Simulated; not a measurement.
# CaSi2Sb2: a trial structure relaxed, part 2 of 2

The task: take a trial cell of CaSi2Sb2 to zero force and stress.

DFT PBE, scalar-relativistic, plane waves, PAW.

## Step 4: Final relaxation

The end of the coarse run is made exact in the group found at a tolerance of 0.06 Å and reduced to its primitive cell.

The input, input.yaml:

```yaml
crystal:
  lattice:
    - [0.0, 3.8369808742, 4.238324453]
    - [3.7838606531, 0.0, 4.238324453]
    - [3.7838606531, 3.8369808742, 0.0]
  atoms:
    - { symbol: Ca, position: [0.0, 0.0, 0.0] }
    - { symbol: Si, position: [0.3575131351, 0.3575131351, 0.6424868649] }
    - { symbol: Si, position: [0.6424868649, 0.6424868649, 0.3575131351] }
    - { symbol: Sb, position: [0.25, 0.25, 0.25] }
    - { symbol: Sb, position: [0.75, 0.75, 0.75] }
basis:
  ecutwfc: 420
kpoints:
  mp_grid: { grid: [8, 8, 8] }
hamiltonian:
  xc: pbe
scf:
  occupations: { method: gaussian, width: 0.1 }
output:
  forces: true
  stress: true
  eigenvalues: true
relax:
  adjacent_minimum: "off"
  f_tol: 0.01
  max_steps: 80
  cell: { stress_tol: 0.05 }
```

On the command line:

```bash
$ dft run input.yaml --threads 1 --pin off --max-ram 2560MiB --backend cpu --events-out ev --progress --plain --runs-dir out
```

The log of the run:

```text
Warning: RAYON_NUM_THREADS=1 ignored (pool sized by the plan → 1); use --threads N
Engine: dft, x86_64-unknown-linux-gnu
Pseudopotentials: kind: paw
Pseudopotential: Ca, paw, valence charge 10, recommended cutoff 420 eV (normal), Ca.paw
Pseudopotential: Si, paw, valence charge 4, recommended cutoff 420 eV (normal), Si.paw
Pseudopotential: Sb, paw, valence charge 15, recommended cutoff 420 eV (normal), Sb.paw
Functional definition: PBE
  parameter kappa = 0.804
  parameter beta = 0.06672455060314922
  exchange = pbe_x(kappa = kappa, mu = beta*pi^2/3)
  correlation = pbe_c(beta = beta)
Crystal: 5 atoms, lattice volume = 123.069 Å³
Basis set: ecut = 420 eV, 2383 PW (Γ), exchange–correlation on 80×80×80 points (8 copies of the dense FFT grid, shifted against one another)
Bands: 29, of which v1, the nominal top of the filled ones, is band 24 counted from 1 (23 counted from 0)
Symmetry: 8 space group operations
Space group: Fmmm (ITA 69), of the structure as read, at distance tolerance 5.0e-5 Å
k-points: 95 of 512
Non-local potential: Ca, projectors of the file, l = 0: 3, l = 1: 2, l = 2: 2
Non-local potential: Si, projectors of the file, l = 0: 2, l = 1: 2, l = 2: 2
Non-local potential: Sb, projectors of the file, l = 0: 2, l = 1: 2, l = 2: 2, l = 3: 2
PAW form: soft (Blöchl's): semilocal exchange-correlation on the pseudo side does not see the compensation charge
PAW one-centre angular grid: Ca, 110 points (default); XC on 64 Gauss nodes
PAW one-centre angular grid: Si, 110 points (default); XC on 64 Gauss nodes
PAW one-centre angular grid: Sb, 590 points (default); XC on 64 Gauss nodes
Initial density: superposition of atomic densities (neutral atoms: chi_scale 0, normalization atom), corrected by the library's trained network
Initial wavefunctions: pseudopotential atomic-orbital guess
Functional: x = pbe(κ = 0.804, μ = 0.2195149727645171), c = pbe(β = 0.06672455060314922)
SCF iter   1: F=—  HF=-16057.820740 eV  |F-HF|=—  |Δ(HF+E_count)|=         —  Δρ=1.81e-3  dr2=4.49e-3  ethr=1.77e-3  ⟨swp⟩=9.0  Hψ=14499  notcnv=0
preconditioner: auto → Kerker (q_TF=auto, 2.332 Å⁻¹)  [metal: Δε(μ)=0.027 eV  Ē_g=6.694 eV  σ=0.100 eV  W_gap=0.15  n_scr=22 (ndim 8)  ℏωp=15.0 eV  f_vac=0.000  D(μ)=2.43/eV (n_scr^D=14)]
SCF iter   2: F=—  HF=-16057.821982 eV  |F-HF|=—  |Δ(HF+E_count)|=   1.24e-3  Δρ=1.18e-3  dr2=2.09e-3  ethr=9.36e-6  ⟨swp⟩=2.0  Hψ=4397  notcnv=0
SCF iter   3: F=—  HF=-16057.822272 eV  |F-HF|=—  |Δ(HF+E_count)|=   2.90e-4  Δρ=2.61e-4  dr2=1.89e-4  ethr=4.36e-6  ⟨swp⟩=2.0  Hψ=3555  notcnv=0
SCF iter   4: F=—  HF=-16057.822254 eV  |F-HF|=—  |Δ(HF+E_count)|=   1.75e-5  Δρ=1.60e-4  dr2=6.37e-5  ethr=3.93e-7  ⟨swp⟩=2.8  Hψ=3852  notcnv=0
SCF iter   5: F=—  HF=-16057.822249 eV  |F-HF|=—  |Δ(HF+E_count)|=   5.48e-6  Δρ=4.19e-5  dr2=4.45e-6  ethr=1.33e-7  ⟨swp⟩=2.0  Hψ=3343  notcnv=0
SCF iter   6: F=—  HF=-16057.822249 eV  |F-HF|=—  |Δ(HF+E_count)|=   1.55e-7  Δρ=1.02e-5  dr2=1.76e-7  ethr=9.26e-9  ⟨swp⟩=3.0  Hψ=5052  notcnv=0
SCF iter   7: F=-16057.822249 eV  HF=-16057.822249 eV  |F-HF|=1.18e-9  |Δ(HF+E_count)|=   2.66e-8  Δρ=2.94e-6  dr2=1.37e-8  ethr=2.08e-10  ⟨swp⟩=8.0  Hψ=11792  notcnv=0
SCF 1 converged in 7 iterations: F = -16057.822249 eV  dr2 = 1.37e-8
relax step   1: F+E_penalty+E_count = -16057.82224895 eV  Δ(F+E_penalty+E_count) = +0.000e0 eV  max|allowed force component| = 3.204e-1 eV/Å  Δτ_max = 0.0000 Å  P = -0.005 GPa  Ω = 123.069 Å³  (7 SCF iters, dr2 threshold 1.00e-7 eV, accepted)
Crystal: 5 atoms, lattice volume = 122.712 Å³
Initial density: handed on by an earlier stage of this run
Initial wavefunctions: those handed on with the density
iter 1 solved again at ethr=4.61e-6 eV; its pass at ethr=3.10e-3 eV (dr2=2.21e-3 eV) is discarded
SCF iter   1: F=—  HF=-16057.830314 eV  |F-HF|=—  |Δ(HF+E_count)|=         —  Δρ=8.77e-4  dr2=2.18e-3  ethr=4.61e-6  ⟨swp⟩=1.9  Hψ=15820  notcnv=0
preconditioner: auto → Kerker (q_TF=auto, 2.333 Å⁻¹)  [metal: Δε(μ)=0.015 eV  Ē_g=6.698 eV  σ=0.100 eV  W_gap=0.08  n_scr=26 (ndim 8)  ℏωp=15.0 eV  f_vac=0.000  D(μ)=2.34/eV (n_scr^D=14)]
SCF iter   2: F=—  HF=-16057.829953 eV  |F-HF|=—  |Δ(HF+E_count)|=   3.60e-4  Δρ=5.32e-4  dr2=8.13e-4  ethr=4.54e-6  ⟨swp⟩=1.4  Hψ=2799  notcnv=0
SCF iter   3: F=—  HF=-16057.829756 eV  |F-HF|=—  |Δ(HF+E_count)|=   1.98e-4  Δρ=8.33e-5  dr2=1.46e-5  ethr=1.69e-6  ⟨swp⟩=2.0  Hψ=3468  notcnv=0
SCF iter   4: F=—  HF=-16057.829754 eV  |F-HF|=—  |Δ(HF+E_count)|=   1.89e-6  Δρ=2.83e-5  dr2=1.44e-6  ethr=3.03e-8  ⟨swp⟩=2.0  Hψ=3712  notcnv=0
SCF iter   5: F=-16057.829754 eV  HF=-16057.829754 eV  |F-HF|=1.51e-8  |Δ(HF+E_count)|=   1.58e-7  Δρ=7.74e-6  dr2=1.09e-7  ethr=1.04e-9  ⟨swp⟩=7.4  Hψ=12092  notcnv=0
SCF 2 converged in 5 iterations: F = -16057.829754 eV  dr2 = 1.09e-7
relax step   2: F+E_penalty+E_count = -16057.82975406 eV  Δ(F+E_penalty+E_count) = -7.505e-3 eV  max|allowed force component| = 6.600e-2 eV/Å  Δτ_max = 0.0190 Å  P = +0.078 GPa  Ω = 122.712 Å³  energy of the carried Pulay correction = +5.561e-5 eV  (5 SCF iters, dr2 threshold 5.00e-7 eV, accepted)
Crystal: 5 atoms, lattice volume = 122.769 Å³
Basis set: ecut = 420 eV, 2391 PW (Γ), exchange–correlation on 80×80×80 points (8 copies of the dense FFT grid, shifted against one another)
iter 1 solved again at ethr=2.26e-7 eV; its pass at ethr=3.10e-3 eV (dr2=1.08e-4 eV) is discarded
SCF iter   1: F=—  HF=-16057.830592 eV  |F-HF|=—  |Δ(HF+E_count)|=         —  Δρ=2.80e-4  dr2=1.18e-4  ethr=2.26e-7  ⟨swp⟩=3.1  Hψ=16437  notcnv=0
preconditioner: auto → Kerker (q_TF=auto, 2.333 Å⁻¹)  [metal: Δε(μ)=0.031 eV  Ē_g=6.705 eV  σ=0.100 eV  W_gap=0.17  n_scr=22 (ndim 8)  ℏωp=15.0 eV  f_vac=0.000  D(μ)=2.32/eV (n_scr^D=14)]
SCF iter   2: F=—  HF=-16057.830572 eV  |F-HF|=—  |Δ(HF+E_count)|=   2.08e-5  Δρ=1.70e-4  dr2=4.33e-5  ethr=2.26e-7  ⟨swp⟩=1.1  Hψ=2764  notcnv=0
SCF iter   3: F=—  HF=-16057.830562 eV  |F-HF|=—  |Δ(HF+E_count)|=   9.40e-6  Δρ=1.95e-5  dr2=8.40e-7  ethr=9.02e-8  ⟨swp⟩=2.0  Hψ=3577  notcnv=0
SCF iter   4: F=-16057.830562 eV  HF=-16057.830562 eV  |F-HF|=3.29e-8  |Δ(HF+E_count)|=   3.09e-8  Δρ=7.60e-6  dr2=1.17e-7  ethr=7.30e-10  ⟨swp⟩=7.1  Hψ=12005  notcnv=0
SCF 3 converged in 4 iterations: F = -16057.830562 eV  dr2 = 1.17e-7
relax step   3: F+E_penalty+E_count = -16057.83056219 eV  Δ(F+E_penalty+E_count) = -8.081e-4 eV  max|allowed force component| = 6.199e-3 eV/Å  Δτ_max = 0.0033 Å  P = +0.070 GPa  Ω = 122.769 Å³  energy of the carried Pulay correction = +4.676e-5 eV  (4 SCF iters, dr2 threshold 3.50e-7 eV, accepted)
Crystal: 5 atoms, lattice volume = 122.984 Å³
iter 1 solved again at ethr=4.24e-8 eV; its pass at ethr=3.10e-3 eV (dr2=2.03e-5 eV) is discarded
SCF iter   1: F=—  HF=-16057.830574 eV  |F-HF|=—  |Δ(HF+E_count)|=         —  Δρ=9.17e-5  dr2=2.64e-5  ethr=4.24e-8  ⟨swp⟩=2.7  Hψ=15318  notcnv=0
preconditioner: auto → Kerker (q_TF=auto, 2.332 Å⁻¹)  [metal: Δε(μ)=0.033 eV  Ē_g=6.699 eV  σ=0.100 eV  W_gap=0.18  n_scr=22 (ndim 8)  ℏωp=15.0 eV  f_vac=0.000  D(μ)=2.32/eV (n_scr^D=14)]
SCF iter   2: F=—  HF=-16057.830572 eV  |F-HF|=—  |Δ(HF+E_count)|=   2.05e-6  Δρ=5.68e-5  dr2=9.89e-6  ethr=4.24e-8  ⟨swp⟩=2.0  Hψ=2989  notcnv=0
SCF iter   3: F=—  HF=-16057.830563 eV  |F-HF|=—  |Δ(HF+E_count)|=   8.38e-6  Δρ=1.27e-5  dr2=3.70e-7  ethr=2.06e-8  ⟨swp⟩=2.0  Hψ=3411  notcnv=0
SCF iter   4: F=—  HF=-16057.830563 eV  |F-HF|=—  |Δ(HF+E_count)|=   3.61e-8  Δρ=4.36e-6  dr2=3.64e-8  ethr=7.71e-10  ⟨swp⟩=2.1  Hψ=3797  notcnv=0
SCF iter   5: F=-16057.830563 eV  HF=-16057.830563 eV  |F-HF|=7.28e-11  |Δ(HF+E_count)|=  4.97e-10  Δρ=1.34e-6  dr2=2.82e-9  ethr=3.99e-11  ⟨swp⟩=5.7  Hψ=10134  notcnv=0
SCF 4 converged in 5 iterations: F = -16057.830563 eV  dr2 = 2.82e-9
relax step   4: F+E_penalty+E_count = -16057.83056341 eV  Δ(F+E_penalty+E_count) = -1.220e-6 eV  max|allowed force component| = 1.158e-3 eV/Å  Δτ_max = 0.0004 Å  P = -0.026 GPa  Ω = 122.984 Å³  energy of the carried Pulay correction = +1.321e-5 eV  (5 SCF iters, dr2 threshold 1.92e-8 eV, accepted)
Initial wavefunctions: pseudopotential atomic-orbital guess (no wavefunctions were taken with the density)
iter 1 solved again at ethr=2.68e-7 eV; its pass at ethr=3.10e-3 eV (dr2=1.29e-4 eV) is discarded
SCF iter   1: F=—  HF=-16057.830554 eV  |F-HF|=—  |Δ(HF+E_count)|=         —  Δρ=7.78e-6  dr2=1.05e-8  ethr=2.68e-7  ⟨swp⟩=3.3  Hψ=21386  notcnv=0
eigensolver tolerance schedule: the retry pair's looser diagonalisation over-reported the residual by 12230.35 of it (diagonalisation noise at an unbounded share of the residual, at the tolerance the schedule requests for it); recorded, not acted on — ethr = c·dr2/N_el stays at c = 1.0e-1
preconditioner: auto → Kerker (q_TF=auto, 2.332 Å⁻¹)  [metal: Δε(μ)=0.032 eV  Ē_g=6.698 eV  σ=0.100 eV  W_gap=0.18  n_scr=22 (ndim 8)  ℏωp=15.0 eV  f_vac=0.000  D(μ)=2.32/eV (n_scr^D=14)]
SCF iter   2: F=—  HF=-16057.830551 eV  |F-HF|=—  |Δ(HF+E_count)|=   2.86e-6  Δρ=4.18e-6  dr2=3.84e-9  ethr=2.19e-11  ⟨swp⟩=3.4  Hψ=6388  notcnv=0
SCF iter   3: F=—  HF=-16057.830551 eV  |F-HF|=—  |Δ(HF+E_count)|=   3.10e-8  Δρ=5.47e-7  dr2=3.53e-10  ethr=7.99e-12  ⟨swp⟩=2.0  Hψ=3714  notcnv=0
SCF iter   4: F=—  HF=-16057.830551 eV  |F-HF|=—  |Δ(HF+E_count)|=  1.76e-10  Δρ=2.45e-7  dr2=8.82e-11  ethr=1.00e-12  ⟨swp⟩=2.4  Hψ=4030  notcnv=0
SCF iter   5: F=-16057.830551 eV  HF=-16057.830551 eV  |F-HF|=0.00e0  |Δ(HF+E_count)|=  5.28e-11  Δρ=5.12e-8  dr2=4.37e-12  ethr=1.00e-12  ⟨swp⟩=6.2  Hψ=10593  notcnv=0
SCF 5 converged in 5 iterations: F = -16057.830551 eV  dr2 = 4.37e-12
relax step   5: F+E_penalty+E_count = -16057.83055099 eV  Δ(F+E_penalty+E_count) = +1.241e-5 eV  max|allowed force component| = 1.156e-3 eV/Å  Δτ_max = 0.0000 Å  P = -0.026 GPa  Ω = 122.984 Å³  stress off target by 3.42e-2 GPa  SCF on the basis re-selected at this cell (its energy is not comparable with the rows above)  (5 SCF iters)
basis re-selected at this cell: Δ(F+E_penalty+E_count) = +1.241e-5 eV, ΔP = -0.000 GPa vs the last step (what re-selecting the basis moved, of the pressure what is left beyond the Pulay correction that the steps carried, after the strain that the cell walked since its last selection, with what the two solves' SCF thresholds leave and, on support functions, any second-order correction that the steps lacked; it is no measure of the basis error at this ecutwfc). This SCF's stress stands 3.42e-2 GPa from its target on what of the cell is left free (relax.cell.stress_tol is 5.00e-2 GPa) and its largest allowed force component is 1.16e-3 eV/Å (relax.f_tol is 1.00e-2 eV/Å): within both
SCF converged after 5 iterations
Free energy (F): -16057.830551 eV
Harris-Foulkes:  -16057.830551 eV  (|F-HF|=0.00e0)
Internal energy: -16057.818931 eV  (E = F + TS)
E sigma→0 (E₀):  -16057.824741 eV
Entropy (-TS):   -0.011620 eV (-2.324 meV/atom)
Fermi energy:    9.213813 eV
--- Per-component energies (eV) ---
  E_band       = -455.168051
  E_kinetic    = 771.271170
  E_local      = -4198.470872  (includes V_loc(G=0)·N_el)
  E_nonlocal   = 840.269394
  E_hartree    = 1824.610150
  E_xc         = -524.752167
  E_vxc        = -457.586614  (∫ρ·V_xc dr)
  E_paw        = -11034.898508  (= ΣΔE_a)
  E_vpaw       = -1059.871410  (= ΣTr[D̂ρ^β])
  E_aug_tail   = 0.000005  (compensation charges beyond the density's cutoff)
  E_ewald      = -3735.848102
  E_smearing   = -0.011620  (= −TS)
  E_closure    = -0.000000  (closes the sum)
  Σ components = -16057.830551   (vs F -16057.830551, Δ=0.00e0)
--- Forces (eV/Å), atoms counted from 1 ---
  atom   1  Ca     0.00000000     0.00000000     0.00000000
  atom   2  Si     0.00000000    -0.00000000     0.00115579
  atom   3  Si     0.00000000     0.00000000    -0.00115579
  atom   4  Sb     0.00000000     0.00000000    -0.00000000
  atom   5  Sb     0.00000000    -0.00000000     0.00000000
  max |Σ_I F_I| component: 0.00e0 eV/Å
--- Stress (GPa, compression-positive) ---
       -0.034242       0.000000      -0.000000
        0.000000      -0.030144      -0.000000
       -0.000000      -0.000000      -0.013807
  P = ⅓ Tr σ = -0.0261 GPa (-0.261 kbar)
--- Band table (eV; the first three rows and the last of 95) ---
  k-point 0: bands = ["-32.4456", "-19.7367", "-19.7331", "-19.7214", "-19.7024", "-19.6605", "-19.6605", "-19.6535", "-19.6535", "-19.6361", "-19.6187", "-13.4864", "-13.4864", "-13.4406", "-2.8795", "1.0031", "3.0758", "3.1823", "4.3993", "4.3995", "6.5580", "6.5592", "6.8464", "7.5157", "7.8562", "10.1335", "10.1339", "10.5848", "12.1189"]
  k-point 1: bands = ["-32.4456", "-19.7360", "-19.7320", "-19.7219", "-19.7036", "-19.6602", "-19.6602", "-19.6538", "-19.6537", "-19.6354", "-19.6194", "-13.4872", "-13.4865", "-13.4412", "-2.7790", "0.7944", "2.4682", "3.3920", "4.4460", "4.9430", "6.3070", "6.4330", "6.9415", "7.7156", "8.1713", "9.9971", "10.0728", "10.9649", "12.5054"]
  k-point 2: bands = ["-32.4456", "-19.7341", "-19.7287", "-19.7234", "-19.7070", "-19.6594", "-19.6593", "-19.6546", "-19.6545", "-19.6335", "-19.6212", "-13.4891", "-13.4868", "-13.4424", "-2.4831", "0.2011", "1.9715", "3.3651", "4.5788", "5.5385", "6.1264", "6.6423", "6.7589", "7.7928", "9.3774", "9.9711", "10.3257", "11.5506", "12.0907"]
  k-point 94: bands = ["-32.4455", "-19.7362", "-19.7329", "-19.7213", "-19.7025", "-19.6586", "-19.6586", "-19.6549", "-19.6549", "-19.6311", "-19.6238", "-13.4885", "-13.4885", "-13.4498", "-2.0193", "0.2254", "0.5310", "3.8916", "3.8918", "5.2104", "6.8156", "7.5087", "7.5105", "8.0802", "9.7868", "11.2912", "11.2914", "11.6937", "12.1222"]
--- Relaxed structure (4 steps of the walk, 4 accepted, 1 SCFs on fresh bases) ---
  F+E_penalty+E_count = -16057.83055099 eV   max|allowed force component| = 1.156e-3 eV/Å   (the final SCF, on the basis selected at the relaxed cell)
  cell:  # Å, volume = 122.9842 Å³
    - [0.0, 3.809431776991634, 4.236911699010716]
    - [3.8098663157635317, 0.0, 4.236911699010716]
    - [3.8098663157635317, 3.809431776991634, 0.0]
  atoms:
    - { symbol: Ca, position: [-7.67427447692022e-21, -7.67427447692022e-21, 7.67427447692022e-21] }
    - { symbol: Si, position: [0.35482805152473, 0.35482805152473, 0.6451719484752698] }
    - { symbol: Si, position: [0.6451719484752699, 0.6451719484752699, 0.35482805152472996] }
    - { symbol: Sb, position: [0.24999999999999997, 0.25, 0.25] }
    - { symbol: Sb, position: [0.7499999999999999, 0.7499999999999999, 0.7500000000000001] }
```

Wall time 56 s (1 thread of Intel Xeon 6975P-C (Granite Rapids), shared host); peak memory 0.61 GiB.

Step by step:

```csv
step,E - E(step 1) (eV/cell),largest force component (eV/Å),pressure (GPa),volume (Å³)
1,0.0000,0.3204,0.00,123.07
2,-0.0075,0.0660,0.08,122.71
3,-0.0083,0.0062,0.07,122.77
4,-0.0083,0.0012,-0.03,122.98
5,-0.0083,0.0012,-0.03,122.98
```

Step 1 is the start. Step 5 repeats the geometry before it on a plane-wave basis chosen anew for that cell, so its energy need not be comparable with the rows above.

Lengths and angles in the start's conventional setting:

|  | before | after | change |
| --- | --- | --- | --- |
| a (Å) | 7.568 | 7.620 | +0.7 % |
| b (Å) | 7.674 | 7.619 | -0.7 % |
| c (Å) | 8.477 | 8.474 | 0.0 % |
| volume (Å³/atom) | 24.61 | 24.60 | -0.1 % |
| shortest distance (Å) | 2.416 | 2.460 | +1.9 % |
| space group (0.01 Å) | Fmmm | I4/mmm | changed |

Forces and stress were held to the start's 8 operations: a distortion of lower symmetry was not tested.

## Step 5: Changing settings: accuracy medium, ecutwfc left out

The input, input.yaml:

```yaml
crystal:
  lattice:
    - [0.0, 3.809431777, 4.236911699]
    - [3.8098663158, 0.0, 4.236911699]
    - [3.8098663158, 3.809431777, 0.0]
  atoms:
    - { symbol: Ca, position: [0.0, 0.0, 0.0] }
    - { symbol: Si, position: [0.3548280515, 0.3548280515, 0.6451719485] }
    - { symbol: Si, position: [0.6451719485, 0.6451719485, 0.3548280515] }
    - { symbol: Sb, position: [0.25, 0.25, 0.25] }
    - { symbol: Sb, position: [0.75, 0.75, 0.75] }
kpoints:
  mp_grid: { grid: [8, 8, 8] }
hamiltonian:
  xc: pbe
scf:
  occupations: { method: gaussian, width: 0.1 }
output:
  forces: true
  eigenvalues: true
  stress: true
accuracy: medium
```

On the command line:

```bash
$ dft run input.yaml --threads 1 --pin off --max-ram 2560MiB --backend cpu --events-out ev --progress --plain --runs-dir out
```

The log of the run (excerpt; [...] marks lines left out):

```text
Warning: RAYON_NUM_THREADS=1 ignored (pool sized by the plan → 1); use --threads N
[...]
Pseudopotentials: kind: paw
Pseudopotential: Ca, paw, valence charge 10, recommended cutoff 420 eV (normal), Ca.paw
Pseudopotential: Si, paw, valence charge 4, recommended cutoff 420 eV (normal), Si.paw
Pseudopotential: Sb, paw, valence charge 15, recommended cutoff 420 eV (normal), Sb.paw
Functional definition: PBE
[...]
Crystal: 5 atoms, lattice volume = 122.984 Å³
Basis set: ecut = 420 eV, 2391 PW (Γ), exchange–correlation on 80×80×80 points (8 copies of the dense FFT grid, shifted against one another)
Bands: 29, of which v1, the nominal top of the filled ones, is band 24 counted from 1 (23 counted from 0)
Symmetry: 8 space group operations
Space group: Fmmm (ITA 69), of the structure as read, at distance tolerance 5.0e-5 Å
k-points: 95 of 512
[...]
SCF iter   1: F=—  HF=-16057.828985 eV  |F-HF|=—  |Δ(HF+E_count)|=         —  Δρ=1.79e-3  dr2=4.14e-3  ethr=1.77e-3  ⟨swp⟩=9.0  Hψ=14444  notcnv=0
[...]
SCF iter   7: F=-16057.830551 eV  HF=-16057.830551 eV  |F-HF|=7.64e-11  |Δ(HF+E_count)|=   2.17e-8  Δρ=2.82e-6  dr2=1.30e-8  ethr=2.08e-10  ⟨swp⟩=8.0  Hψ=11571  notcnv=0
[...]
SCF converged after 7 iterations
Free energy (F): -16057.830551 eV
[...]
E sigma→0 (E₀):  -16057.824741 eV
Entropy (-TS):   -0.011620 eV (-2.324 meV/atom)
Fermi energy:    9.213808 eV
[...]
--- Forces (eV/Å), atoms counted from 1 ---
  atom   1  Ca     0.00000000     0.00000000    -0.00000000
  atom   2  Si     0.00000000     0.00000000     0.00114536
  atom   3  Si     0.00000000     0.00000000    -0.00114536
  atom   4  Sb    -0.00000000     0.00000000     0.00000000
  atom   5  Sb     0.00000000     0.00000000     0.00000000
[...]
--- Stress (GPa, compression-positive) ---
       -0.034252       0.000000       0.000000
        0.000000      -0.030152       0.000000
        0.000000       0.000000      -0.013884
  P = ⅓ Tr σ = -0.0261 GPa (-0.261 kbar)
--- Band table (eV; the first three rows and the last of 95) ---
[...]
```

Run time: 11 s. Hardware: 1 thread of Intel Xeon 6975P-C (Granite Rapids), shared host; peak memory 0.58 GiB.

```
    run     ending  energy change  pressure (GPa)  gap (eV)  force (eV/Å)  cycles  time
 step 4  converged              0             0.0      0.00          0.00       -  56 s
variant  converged   0.0 meV/atom             0.0      0.00          0.00       7  11 s
```

The changed input (accuracy level) leaves the energy the same to the digits printed.

## Step 6: Outcome

What follows sums up all 2 parts. Changes of volume or cell count from the first structure of part 1.

| quantity | value |
| --- | --- |
| symmetry at the end (tolerance 0.05 Å) | space group I4/mmm (No. 139) |
| conventional cell | a = 5.388 Å, b = 5.388 Å, c = 8.474 Å, α = 90.00°, β = 90.00°, γ = 90.00° |
| volume | 24.60 Å³/atom |
| energy over the elements | -0.07 eV/atom |
| gap on the mesh | none (metal) |

The symmetry goes from space group Fmm2 (No. 42) to space group I4/mmm (No. 139) (read at 0.05 Å; 0.001 Å gives Fmmm (No. 69)), and the volume per atom grows by 8.6 % from the first guess. A negative formation energy is needed for stability but isn't enough; other structures and compounds were not set against it here. No finished test with a distortion of lower symmetry is shown, so the end may be a saddle point. The runs treat Sb without spin-orbit coupling.
